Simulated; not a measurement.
## What each level of theory costs: C16H10, SMILES c1cc2ccc3cccc4ccc(c1)c2c34, on 1 × H100

Program: an electronic-structure code. No other job shared the machine, and each run was timed once from launch to exit. Hardware: a node with eight NVIDIA H100 80GB cards and 96 AMD EPYC 7R13 cores; a node with four NVIDIA GB200 cards and 144 Grace (Neoverse V2) cores. Times and memory are rounded to two significant figures, and ratios are formed from the unrounded values. A row is a single run, so small differences between rows aren't established. System services beside the runs took up to 4 cores (rounded up). Runs with a thread on every core shared the cores with them. Precision is the program's default, which can work at lower precision in parts of a run. Card memory is the largest of readings taken every 0.4 s, so short peaks can be missed, and it isn't given for runs under about 3 s. It shows what a run took, which needn't be the least that it can run in: the program holds more work at once where threads and free memory allow. The program fits or factors the two-electron integrals of a Gaussian basis by default. It has two schemes, and a run can build a set of factors by either or by both: the log gives each set's size, with a bound on the integrals' error for one scheme and none for the other.

The first rung is HF.

Commands are shown without the flags for output files and display.

```
atoms                                                                   : 26
electrons                                                               : 106
basis                                                                   : def2-tzvp
basis functions                                                         : 556
integral factors (in one run; the count can differ a little by machine) : 4168 (no error bound)
```

Input used:

```yaml
crystal:
  periodic: [false, false, false]
  atoms:
    - { symbol: C, position_ang: [3.4900, -0.1600, 0.3400] }
    - { symbol: C, position_ang: [2.7500, -1.3300, 0.2600] }
    - { symbol: C, position_ang: [1.3500, -1.2900, 0.1200] }
    # ... 22 more atoms, left out here ...
    - { symbol: H, position_ang: [3.4500, 1.9900, 0.3600] }
basis:
  gaussian: { orbitals: def2-tzvp }
hamiltonian: { xc: hf }
```

Command for every rung:

```bash
dft run input.yaml --backend cuda --devices 1
```

Lines that stand in the other rungs' inputs in place of, or beside, those above:

```yaml
# PBE
hamiltonian: { xc: pbe }
# r2SCAN
hamiltonian: { xc: r2scan }
# PBE0
hamiltonian: { xc: pbe0 }
# wB97M-V
hamiltonian: { xc: { name: wB97M-V } }
# MP2
correlation: { method: mp2 }
# (no hamiltonian line)
# RPA on PBE0
hamiltonian: { xc: pbe0 }
correlation: { method: rpa }
# CCSD(T)
correlation: { method: ccsd_t }
# (no hamiltonian line)
```

```
      level  wall time  stage clocks  of them the mean-field stage  outside them              integral factors  SCF iterations  threads  host memory (GiB)  fullest card (GiB)                                    remarks
         HF      2.8 s         1.7 s                                       1.1 s         4168 (no error bound)              17       96                1.3                                                               
        PBE      2.9 s         1.8 s                                       1.1 s         3320 (no error bound)              24       96                1.2                                                               
       PBE0      3.1 s         1.9 s                                       1.2 s         3320 (no error bound)              21       96                1.2                 8.3                                           
     r2SCAN      3.2 s         2.1 s                                       1.1 s         3320 (no error bound)              25       96                1.2                 8.2                                           
        MP2      4.5 s         3.4 s                         3.3 s         1.1 s  3672 (error up to 1.1e-3 eV)              33       96                1.2                 7.6                     unrestricted follow-up
RPA on PBE0      5.1 s         3.8 s                         3.2 s         1.2 s  3672 (error up to 1.1e-3 eV)              25       96                3.9                  10                                           
    CCSD(T)       76 s          74 s                         7.9 s         2.5 s  3672 (error up to 1.1e-3 eV)             107       96                5.0                  64  card 64 of 80 GiB; unrestricted follow-up
```

The stage clocks are the program's own, summed: the mean-field stage and the correlated steps. The mean-field stage is one clock over all work up to the reference state: integrals, SCF, tests for a lower state where a run makes them, the wait for a card to open. The correlated steps include the solver's set-up, and in some runs a step that the program's clock calls full_ci_increment. Outside lie the rest of start-up and exit.

SCF iterations count the mean-field evaluations that the program logged over all starts and steps, those after a first convergence included. Functionals ending in -V hold the non-local VV10 term, a sum over pairs of grid points whose cost follows the grid and not the basis. Correlated methods freeze the cores.

«unrestricted follow-up»: the restricted mean field was unstable, and the run also converged an unrestricted one, which adds iterations and time; MP2 and CCSD(T) stand on the restricted one. A row without this remark may not have been tested. «card a of b GiB» or «host a of b GiB»: the run took three quarters or more of a card's memory (or the program reckoned to fill 85 % of what was free), or 60 % or more of the host memory that it had. The program fits its work to the free memory, so such a run may be limited by memory even where its log doesn't say so. Rows whose remarks tell of memory aren't like for like with rows without.

The logs of these runs don't tell the arithmetic, which the program chooses by machine, so the machines needn't compute or store alike.

The correlated rungs have a mean-field stage of their own, with their own integral factors and tests, which can cost more than the first rung's, so the added time isn't the cost of correlation alone.

Of the 76 s of CCSD(T), the CCSD cycles take 28 s and (T) 34 s.

The first rung takes only 2.8 s, 1.7 s of it on the stage clocks, in a single run. That is too short to divide by, since fixed costs and noise weigh heavily on it, so no ratios to it are given. The cost of one level against another in a larger system can differ much from what these times suggest.

The same inputs on other machines (1 × GB200: dft run input.yaml --backend cuda --devices 1). Wall time, with the stage clocks in brackets, then large parts of it, card memory and remarks (warnings on the input's settings that the first machine's log also gives are left out). A blank cell is a run that wasn't made, didn't finish or can't be compared:

```csv
level,1 × GB200
CCSD(T),42 s (40 s; mean-field stage 14 s; CCSD cycles 5.3 s; (T) 18 s; 150 GiB; card 147 of 185 GiB; unrestricted follow-up)
HF,2.5 s (1.9 s)
MP2,5.1 s (4.5 s; mean-field stage 4.4 s; 7.8 GiB; unrestricted follow-up)
PBE,3.2 s (2.4 s; 8.6 GiB)
PBE0,3.3 s (2.7 s; 8.8 GiB)
RPA on PBE0,4.7 s (4.0 s; mean-field stage 3.7 s; 11 GiB)
r2SCAN,3.8 s (3.0 s; 8.6 GiB)
wB97M-V,4.8 s (4.2 s; 11 GiB)
```

On some of these machines the first rung is short, so ratios to it would be rough, and on cards its stage clocks hold the wait for the card to open.

**Question.** How long does wB97M-V take on 1 × H100?

**Answer.** 4.2 s, against 2.8 s for the first rung, in 20 SCF iterations against 17; peak host memory 1.3 GiB, 10 GiB on the fullest card. Of the wall time 3.1 s is on the stage clocks and 1.1 s outside. On the stage clocks alone it is 3.1 s against 1.7 s. The mean-field stage holds the wait for the card to open, which has no clock of its own, so a stage this short says little about the card's speed. Its integral factors: 3320 (no error bound) and 805 (error up to 6.9e-6 eV); in the first rung: 4168 (no error bound).
